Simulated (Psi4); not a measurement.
# SbClF (SMILES [F][Sb][Cl]) at ULC-VV10/3-21G (DKH2)

What is the energy difference between two shapes of SbClF at ULC-VV10/3-21G (DKH2)? 

The results are computed with Psi4 1.11.

5 further runs of the same task are left out: 2 that didn't finish, 3 set aside as unsound or not needed.

### 1 The system as given

The species is SbClF (3 atoms), meant as a doublet with charge 0. SMILES: `[F][Sb][Cl]`. Geometry: relaxed at PBE0-D4/def2-TZVP.

Bond lengths: F1–Sb2 1.911 Å, Sb2–Cl3 2.329 Å. Angles: F1–Sb2–Cl3 96.7°.

### 2 Energy and one-electron properties at ULC-VV10/3-21G (DKH2)

Contents of clfsb.json:

```json
{
  "schema_name": "qcschema_input",
  "schema_version": 1,
  "molecule": {
    "schema_name": "qcschema_molecule",
    "schema_version": 2,
    "symbols": ["F", "Sb", "Cl"],
    "geometry": [-1.66050235, 2.32776464, -0.6568688, -1.13553643, -1.24400671, -0.69390743, 2.77544076, -1.20602321, 1.32564288],
    "molecular_charge": 0,
    "molecular_multiplicity": 2
  },
  "driver": "energy",
  "model": {
    "method": "lc-vv10",
    "basis": "3-21G"
  },
  "keywords": {
    "reference": "uks",
    "scf_type": "pk",
    "relativistic": "dkh",
    "dkh_order": 2,
    "scf_properties": ["MULTIPOLE(3)", "MBIS_CHARGES", "NO_OCCUPATIONS", "MAYER_INDICES"]
  }
}
```

Launch:

```sh
$ psi4 --qcschema clfsb.json -n 1 --memory 1600MB
```

stdout:

```text
[...]
  Running in cs symmetry.
[...]
  Nuclear repulsion =  349.566516734362210
[...]
  Multiplicity = 2
[...]
  Nalpha       = 39
  Nbeta        = 38
[...]
    Number of basis functions: 55
[...]
   @UKS iter   1: -6955.90452847472807   -4.44267e+00   1.47762e-02 DIIS/ADIIS
[...]
   @UKS iter  10: -6956.03577959093764   -1.06475e-08   2.49651e-07 DIIS
[...]
   @S^2 Observed:                7.521838003E-01
[...]
    Orbital Energies [Eh]
    ---------------------
    Alpha Occupied:
       1Ap  -1089.431805     2Ap  -167.094520     3Ap  -152.076556
       4Ap  -152.075925     1App -152.075715     5Ap  -100.571099
       6Ap   -33.092464     7Ap   -27.722702     8Ap   -27.720522
       2App  -27.719678     9Ap   -24.358403    10Ap   -19.469156
      11Ap   -19.468369     3App  -19.467426    12Ap   -19.466354
       4App  -19.466005    13Ap    -9.415407    14Ap    -7.185133
       5App   -7.175801    15Ap    -7.175557    16Ap    -5.712582
      17Ap    -4.015906    18Ap    -4.009469     6App   -4.007129
      19Ap    -1.575832    20Ap    -1.569784     7App   -1.566554
      21Ap    -1.563742     8App   -1.561300    22Ap    -1.266252
      23Ap    -0.995000    24Ap    -0.719553    25Ap    -0.533272
       9App   -0.525002    26Ap    -0.515701    10App   -0.467393
[...]
  @UKS Final Energy: -6956.03577959093764
   => Energetics <=
    Nuclear Repulsion Energy =            349.5665167343622102
    One-Electron Energy =              -10258.5105542741875979
    Two-Electron Energy =                3139.9648015299148938
    DFT Exchange-Correlation Energy =    -187.3542429799209685
    Empirical Dispersion Energy =           0.0000000000000000
    VV10 Nonlocal Energy =                  0.2976993988936905
    Total Energy =                      -6956.0357795909376364
[...]
 Multipole Moments:
 ------------------------------------------------------------------------------------
     Multipole            Electronic (a.u.)      Nuclear  (a.u.)        Total (a.u.)
 ------------------------------------------------------------------------------------
 L = 1.  Multiply by 2.5417464519 to convert [e a0] to [Debye]
 Dipole X            :         -8.0653497            6.7676820           -1.2976677
 Dipole Y            :         -3.1548713            2.3341044           -0.8207669
 Dipole Z            :          0.0000000            0.0000000            0.0000000
 Magnitude           :                                                    1.5354478
[...]
```

The result, in JSON:

```text
{
 "driver": "energy",
 "model": {
  "method": "lc-vv10",
  "basis": "3-21G"
 },
 "success": true,
 "return_result": -6956.035779590938,
 "properties": {
  "calcinfo_nbasis": 55,
  "calcinfo_nmo": 55,
  "calcinfo_nalpha": 39,
  "calcinfo_nbeta": 38,
  "calcinfo_natom": 3,
  "nuclear_repulsion_energy": 349.5665167343622,
  "return_energy": -6956.035779590938,
  "scf_one_electron_energy": -10258.510554274188,
  "scf_two_electron_energy": 3139.964801529915,
  "scf_vv10_energy": 0.29769939889369046,
  "scf_xc_energy": -187.35424297992097,
  "scf_dipole_moment": [-1.2976676981061512, -0.820766935235838, 0.0],
  "scf_total_energy": -6956.035779590938,
  "scf_iterations": 10
 }
}
```

Run time: 23 s. Hardware: 1 thread of Intel Xeon Platinum 8375C at 2.90GHz (Ice Lake), shared host; peak memory 0.29 GiB.

Atomic charges (e):

```csv
atom,MBIS
F1,-0.399
Sb2,+0.824
Cl3,-0.426
```

### 3 The distorted shape at the same level

Contents of job.py:

```python
import psi4

psi4.set_memory(1600000000)
psi4.set_num_threads(1)
psi4.set_output_file('psi4.out', False)

geom = psi4.geometry("""
0 2
F     -0.852257     1.226481    -0.267116
Sb    -0.564948    -0.810330    -0.494164
Cl     1.137923    -0.680662     0.553730
""")

psi4.set_options(dict(basis='3-21G', reference='uks', scf_type='pk', relativistic='dkh', dkh_order=2))

result, w = psi4.energy("LC-VV10", return_wfn=True)
psi4.oeprop(w, "MULTIPOLE(3)", "MBIS_CHARGES", "NO_OCCUPATIONS", "MAYER_INDICES", title="LC-VV10")
print(f'LC-VV10 energy: {result:.10f} Eh')
for k, v in sorted(psi4.core.scalar_variables().items()):
    print(f'{k:45s} {v:18.10f}')
```

Launch:

```sh
$ python job.py
```

psi4.out:

```text
[...]
  Running in cs symmetry.
[...]
  Nuclear repulsion =  374.499348710830191
[...]
  Multiplicity = 2
[...]
  Nalpha       = 39
  Nbeta        = 38
[...]
    Number of basis functions: 55
[...]
   @UKS iter   1: -6955.78403432521372   -3.90392e+00   1.60867e-02 DIIS/ADIIS
[...]
   @UKS iter  10: -6955.95227751965467   -6.07151e-08   6.04959e-07 DIIS
[...]
   @S^2 Observed:                7.524794927E-01
[...]
    Orbital Energies [Eh]
    ---------------------
    Alpha Occupied:
       1Ap  -1089.418865     2Ap  -167.082864     3Ap  -152.064675
       4Ap  -152.063955     1App -152.063931     5Ap  -100.593945
       6Ap   -33.083154     7Ap   -27.713337     8Ap   -27.710998
       2App  -27.710364     9Ap   -24.308804    10Ap   -19.459468
      11Ap   -19.458709     3App  -19.457867    12Ap   -19.456622
       4App  -19.456322    13Ap    -9.450788    14Ap    -7.218854
       5App   -7.209366    15Ap    -7.208709    16Ap    -5.707985
      17Ap    -4.014259    18Ap    -4.003756     6App   -4.001582
      19Ap    -1.581240    20Ap    -1.566819     7App   -1.564961
      21Ap    -1.557098     8App   -1.555248    22Ap    -1.206914
      23Ap    -1.078703    24Ap    -0.713649     9App   -0.538384
      25Ap    -0.533769    26Ap    -0.513517    10App   -0.456950
[...]
  @UKS Final Energy: -6955.95227751965467
   => Energetics <=
    Nuclear Repulsion Energy =            374.4993487108301906
    One-Electron Energy =              -10308.3102179231973423
    Two-Electron Energy =                3164.9968961614122236
    DFT Exchange-Correlation Energy =    -187.4352884364324439
    Empirical Dispersion Energy =           0.0000000000000000
    VV10 Nonlocal Energy =                  0.2969839677333069
    Total Energy =                      -6955.9522775196546718
[...]
 Multipole Moments:
 ------------------------------------------------------------------------------------
     Multipole            Electronic (a.u.)      Nuclear  (a.u.)        Total (a.u.)
 ------------------------------------------------------------------------------------
 L = 1.  Multiply by 2.5417464519 to convert [e a0] to [Debye]
 Dipole X            :         -6.4763342            5.8988442           -0.5774900
 Dipole Y            :         -4.0125001            2.8748029           -1.1376973
 Dipole Z            :          0.0000000            0.0000000            0.0000000
 Magnitude           :                                                    1.2758722
 L = 2.  Multiply by 1.3450342976 to convert [e a0^2] to [Debye ang]
 Quadrupole XX       :       -227.9527753          193.6961228          -34.2566525
 Quadrupole XY       :         24.8806275          -24.1128475            0.7677800
[...]
```

On the terminal:

```text
LC-VV10 energy: -6955.9522775197 Eh
CURRENT ENERGY                                  -6955.9522775197
CURRENT REFERENCE ENERGY                        -6955.9522775197
DD SOLVATION ENERGY                                 0.0000000000
DFT FUNCTIONAL TOTAL ENERGY                     -6955.9522775197
DFT TOTAL ENERGY                                -6955.9522775197
DFT VV10 ENERGY                                     0.2969839677
DFT XC ENERGY                                    -187.4352884364
GRID ELECTRONS ALPHA                               38.9999958912
GRID ELECTRONS BETA                                37.9999973924
GRID ELECTRONS TOTAL                               76.9999932835
NUCLEAR REPULSION ENERGY                          374.4993487108
ONE-ELECTRON ENERGY                            -10308.3102179232
PCM POLARIZATION ENERGY                             0.0000000000
PE ENERGY                                           0.0000000000
SCF ITERATION ENERGY                            -6955.9522775197
SCF ITERATIONS                                     10.0000000000
SCF TOTAL ENERGY                                -6955.9522775197
TWO-ELECTRON ENERGY                              3164.9968961614
XC GRID RADIAL POINTS                              75.0000000000
XC GRID SPHERICAL POINTS                          302.0000000000
XC GRID TOTAL POINTS                            63219.0000000000
```

Run time: 24 s. Hardware: 1 thread of Intel Xeon Platinum 8375C at 2.90GHz (Ice Lake), shared host; peak memory 0.29 GiB.

Atomic charges (e):

```csv
atom,MBIS
F1,-0.430
Sb2,+0.712
Cl3,-0.282
```

### 4 Results

Level: ULC-VV10/3-21G (DKH2).

```
                                           quantity           value
                          first shape: total energy  -6956.03578 Eh
                         first shape: dipole moment          3.90 D
    first shape: HOMO energy (highest over α and β)        -9.02 eV
     first shape: LUMO energy (lowest over α and β)        -0.92 eV
                                  first shape: ⟨S²⟩           0.752
                      distorted shape: total energy  -6955.95228 Eh
                     distorted shape: dipole moment          3.24 D
distorted shape: HOMO energy (highest over α and β)        -8.66 eV
 distorted shape: LUMO energy (lowest over α and β)        -0.65 eV
                              distorted shape: ⟨S²⟩           0.752
             energy change with the atoms displaced        2.272 eV
```

What this shows: With the atoms displaced the energy rises by 2.27 eV (52 kcal/mol). The first shape isn't relaxed at this level, so the change isn't measured from a minimum. The basis (first shape) was contracted for non-relativistic atoms, which limits what the relativistic Hamiltonian can do in the core. The basis (distorted shape) was contracted for non-relativistic atoms, which limits what the relativistic Hamiltonian can do in the core.
